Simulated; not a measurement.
# A Br vacancy in rocksalt LiBr, 63 atoms, charge +1

Aim: the barrier for an atom's jump, from a relaxed start and a climbing-image band; single points by other levels frame it (PBEsol and HSE06).

Program: an electronic-structure code, PAW, plane waves. These are calculated values, not measurements.

## Step 1: The starting cell

63 atoms (31 Br, 32 Li); a = 10.823 Å, b = 10.823 Å, c = 10.823 Å, α = 90.00°, β = 90.00°, γ = 90.00°. All atoms were shaken off their sites by about 0.02 Å along each axis. Defect site 1: (0.250, 0.500, 0.500).

The runs, in order: (2) PBEsol relaxation at the single k point (¼, ¼, ¼), on 1 × NVIDIA GB200 with 8 threads of Arm Neoverse-V2; (3) HSE06 single point at the single k point (¼, ¼, ¼), on 1 × NVIDIA GB200 with 8 threads of Arm Neoverse-V2; (4) PBEsol band at the single k point (¼, ¼, ¼), on 1 × NVIDIA GB200 with 8 threads of Arm Neoverse-V2; (5) HSE06 single point at the single k point (¼, ¼, ¼), on 1 × NVIDIA GB200 with 8 threads of Arm Neoverse-V2.

## Step 2: Relaxation of the positions (PBEsol)

File in.yaml:

```yaml
crystal:
  lattice:
    - [10.822628, 0.000000, 0.000000]
    - [0.000000, 10.822628, 0.000000]
    - [0.000000, 0.000000, 10.822628]
  atoms:
    - { symbol: Br, position: [0.252293, 0.998175, 0.002934] }
    - { symbol: Br, position: [0.249322, 0.999889, 0.496532] }
    - { symbol: Br, position: [0.249158, 0.497430, 0.998874] }
    - { symbol: Br, position: [0.747309, 0.998191, 0.999036] }
    - { symbol: Br, position: [0.750658, 0.001325, 0.500173] }
    - { symbol: Br, position: [0.750790, 0.500038, 0.002182] }
    - { symbol: Br, position: [0.747445, 0.501600, 0.498472] }
    - { symbol: Br, position: [0.002609, 0.251355, 0.002359] }
    - { symbol: Br, position: [0.997085, 0.248669, 0.497422] }
    - { symbol: Br, position: [0.000848, 0.751014, 0.999015] }
    - { symbol: Br, position: [0.001155, 0.749383, 0.499488] }
    - { symbol: Br, position: [0.500691, 0.250133, 0.998824] }
    - { symbol: Br, position: [0.501977, 0.251974, 0.501877] }
    - { symbol: Br, position: [0.500668, 0.749248, 0.002487] }
    - { symbol: Br, position: [0.501000, 0.748190, 0.497959] }
    - { symbol: Br, position: [0.997821, 0.999192, 0.247370] }
    - { symbol: Br, position: [0.998826, 0.997446, 0.747546] }
    - { symbol: Br, position: [0.000388, 0.501491, 0.251337] }
    - { symbol: Br, position: [0.002876, 0.501780, 0.750187] }
    - { symbol: Br, position: [0.502112, 0.997650, 0.250379] }
    - { symbol: Br, position: [0.501300, 0.000751, 0.749308] }
    - { symbol: Br, position: [0.501534, 0.502114, 0.249255] }
    - { symbol: Br, position: [0.498615, 0.500271, 0.747866] }
    - { symbol: Br, position: [0.252847, 0.252759, 0.252004] }
    - { symbol: Br, position: [0.249103, 0.248755, 0.750782] }
    - { symbol: Br, position: [0.252559, 0.750693, 0.250384] }
    - { symbol: Br, position: [0.252051, 0.751045, 0.749059] }
    - { symbol: Br, position: [0.749263, 0.250408, 0.249156] }
    - { symbol: Br, position: [0.750382, 0.249609, 0.747865] }
    - { symbol: Br, position: [0.750398, 0.748798, 0.247246] }
    - { symbol: Br, position: [0.753147, 0.747786, 0.751452] }
    - { symbol: Li, position: [0.000132, 0.999241, 0.999265] }
    - { symbol: Li, position: [0.998761, 0.999719, 0.497259] }
    - { symbol: Li, position: [0.997570, 0.502171, 0.994801] }
    - { symbol: Li, position: [0.004141, 0.502443, 0.498084] }
    - { symbol: Li, position: [0.501662, 0.000352, 0.000238] }
    - { symbol: Li, position: [0.502018, 0.999316, 0.500517] }
    - { symbol: Li, position: [0.496232, 0.501946, 0.998056] }
    - { symbol: Li, position: [0.502884, 0.502395, 0.501448] }
    - { symbol: Li, position: [0.250545, 0.252909, 0.001349] }
    - { symbol: Li, position: [0.251019, 0.251344, 0.496910] }
    - { symbol: Li, position: [0.252840, 0.748130, 0.996679] }
    - { symbol: Li, position: [0.251777, 0.747806, 0.498966] }
    - { symbol: Li, position: [0.749681, 0.248018, 0.001590] }
    - { symbol: Li, position: [0.752512, 0.248789, 0.501619] }
    - { symbol: Li, position: [0.748474, 0.747582, 0.999439] }
    - { symbol: Li, position: [0.750214, 0.749187, 0.500128] }
    - { symbol: Li, position: [0.250468, 0.002620, 0.250708] }
    - { symbol: Li, position: [0.251033, 0.997568, 0.751318] }
    - { symbol: Li, position: [0.251509, 0.497754, 0.252237] }
    - { symbol: Li, position: [0.248006, 0.501948, 0.747049] }
    - { symbol: Li, position: [0.748522, 0.000886, 0.250272] }
    - { symbol: Li, position: [0.754321, 0.999290, 0.752425] }
    - { symbol: Li, position: [0.749519, 0.501051, 0.253118] }
    - { symbol: Li, position: [0.752919, 0.497817, 0.746100] }
    - { symbol: Li, position: [0.999470, 0.251355, 0.250437] }
    - { symbol: Li, position: [0.996275, 0.251558, 0.747506] }
    - { symbol: Li, position: [0.996238, 0.751693, 0.253813] }
    - { symbol: Li, position: [0.000047, 0.748277, 0.751167] }
    - { symbol: Li, position: [0.501368, 0.246427, 0.252303] }
    - { symbol: Li, position: [0.499012, 0.247280, 0.749177] }
    - { symbol: Li, position: [0.501218, 0.750508, 0.249228] }
    - { symbol: Li, position: [0.499006, 0.747042, 0.747478] }
  symmetry: { detect: false }
kpoints:
  mp_grid: { grid: [1, 1, 1], shift: [0.25, 0.25, 0.25] }
hamiltonian:
  xc: pbesol
total_charge: 1
scf:
  occupations: { method: fermi_dirac, width: 0.01 }
relax:
  f_tol: 0.03
  max_steps: 80
  escape_saddle: false
  adjacent_minimum: "off"
output:
  forces: true
  eigenvalues: true
  populations: true
  charged_corrections: { epsilon: 13 }
```

Run with:

```
> dft run in.yaml --threads 8 --pin off --max-ram 118750MiB --runs-dir r --events-out ev --progress --plain --backend cuda --devices 0, --max-vram 170GiB
```

After this run come: Single point with HSE06; Nudged elastic band for the jump; Single point with HSE06.

What does the calculation give? Wanted: for each run, top filled to lowest empty.

**Answer**, as computed:

| level | time | top filled to lowest empty (eV) |
| --- | --- | --- |
| PBEsol, relaxation | 3.3 s (GPU) | 4.72 |
| HSE06 | 12 s (GPU) | 5.87 |
| HSE06, at the band's top | 11 s (GPU) | 5.79 |

| quantity | value |
| --- | --- |
| relaxation | 5 recorded steps, 0.75 eV gained |
| largest shift | 0.27 Å (Li35) |
| barrier forwards, backwards | 0.77, 0.77 eV |
| jump | Br by 3.66 Å |
| band iterations | 9 |
| top less start by HSE06 | 0.78 eV |

**In words.** The relaxation lowers the energy by 0.75 eV; the largest shift is 0.27 Å (Li35). The PBEsol barrier is 0.77 eV forwards and 0.77 eV back, about 30 times kT at 300 K, without charge corrections. The cell's size and k points aren't converged for it. The top is a first-order saddle. On the same two geometries HSE06 gives 0.78 eV. At the same k points, PBEsol gives a spacing 1.15 eV smaller than the 5.87 eV of HSE06. In a defect cell this spacing can involve defect levels, so it need not be the gap. No spin–orbit coupling is included; with elements this heavy it would shift the edges.
